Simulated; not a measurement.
# BaCdSbF: the cost of one run

Program: an electronic-structure code. Level of theory: DFT PBE, scalar-relativistic, plane waves, PAW. These are calculated values, not measurements.

**1. The system as given**

It takes space group P4/nmm (No. 129, tetragonal). The conventional cell has a = 4.579 Å, b = 4.579 Å, c = 9.740 Å, α = 90.00°, β = 90.00°, γ = 90.00°. Around Ba (site symmetry 4mm) lie 4 F at 2.67 Å. Around Cd (site symmetry -4m2) lie 4 Sb at 2.91 Å and 4 Cd at 3.24 Å. Sb (site symmetry 4mm) has 4 Cd at 2.91 Å in its first shell of neighbours. Around F (site symmetry -4m2) lie 4 Ba at 2.67 Å.

As a file:

```cif
data_structure
_symmetry_space_group_name_H-M 'P4/nmm:1'
_symmetry_Int_Tables_number 129
_cell_length_a 4.5792
_cell_length_b 4.5792
_cell_length_c 9.7400
_cell_angle_alpha 90.000
_cell_angle_beta 90.000
_cell_angle_gamma 90.000
_cell_volume 204.24
loop_
_atom_site_label
_atom_site_type_symbol
_atom_site_symmetry_multiplicity
_atom_site_Wyckoff_symbol
_atom_site_fract_x
_atom_site_fract_y
_atom_site_fract_z
_atom_site_occupancy
Ba1 Ba 2 c 0.50000 0.00000 0.35865 1
Cd1 Cd 2 a 0.50000 0.50000 0.00000 1
Sb1 Sb 2 c 0.50000 0.00000 0.81486 1
F1 F 2 b 0.50000 0.50000 0.50000 1
```

(A quick probe on a coarse mesh, which set the mesh and smearing, is not shown.)

**3. Full relaxation**

input.yaml

```yaml
crystal:
  lattice:
    - [4.5792, 0.0, 0.0]
    - [0.0, 4.5792, 0.0]
    - [0.0, 0.0, 9.74]
  atoms:
    - { symbol: Ba, position: [0.5, 0.0, 0.35865] }
    - { symbol: Ba, position: [0.0, 0.5, 0.64135] }
    - { symbol: Cd, position: [0.5, 0.5, 0.0] }
    - { symbol: Cd, position: [0.0, 0.0, 0.0] }
    - { symbol: Sb, position: [0.5, 0.0, 0.81486] }
    - { symbol: Sb, position: [0.0, 0.5, 0.18514] }
    - { symbol: F, position: [0.5, 0.5, 0.5] }
    - { symbol: F, position: [0.0, 0.0, 0.5] }
basis:
  ecutwfc: 420
kpoints:
  mp_grid: { grid: [8, 8, 4] }
hamiltonian:
  xc: pbe
scf:
  occupations: { method: gaussian, width: 0.01 }
output:
  forces: true
  stress: true
  eigenvalues: true
relax:
  adjacent_minimum: "off"
  f_tol: 0.01
  max_steps: 80
  cell: { stress_tol: 0.05 }
```

Launch:

```sh
dft run input.yaml --threads 1 --pin off --max-ram 2560MiB --backend cpu --events-out ev --progress --plain --runs-dir out
```

**Question.** How long does this run take on 1 thread of Arm Neoverse V1, shared host, and how much memory does it need?

About 5.1 min, with a peak of 0.72 GiB.
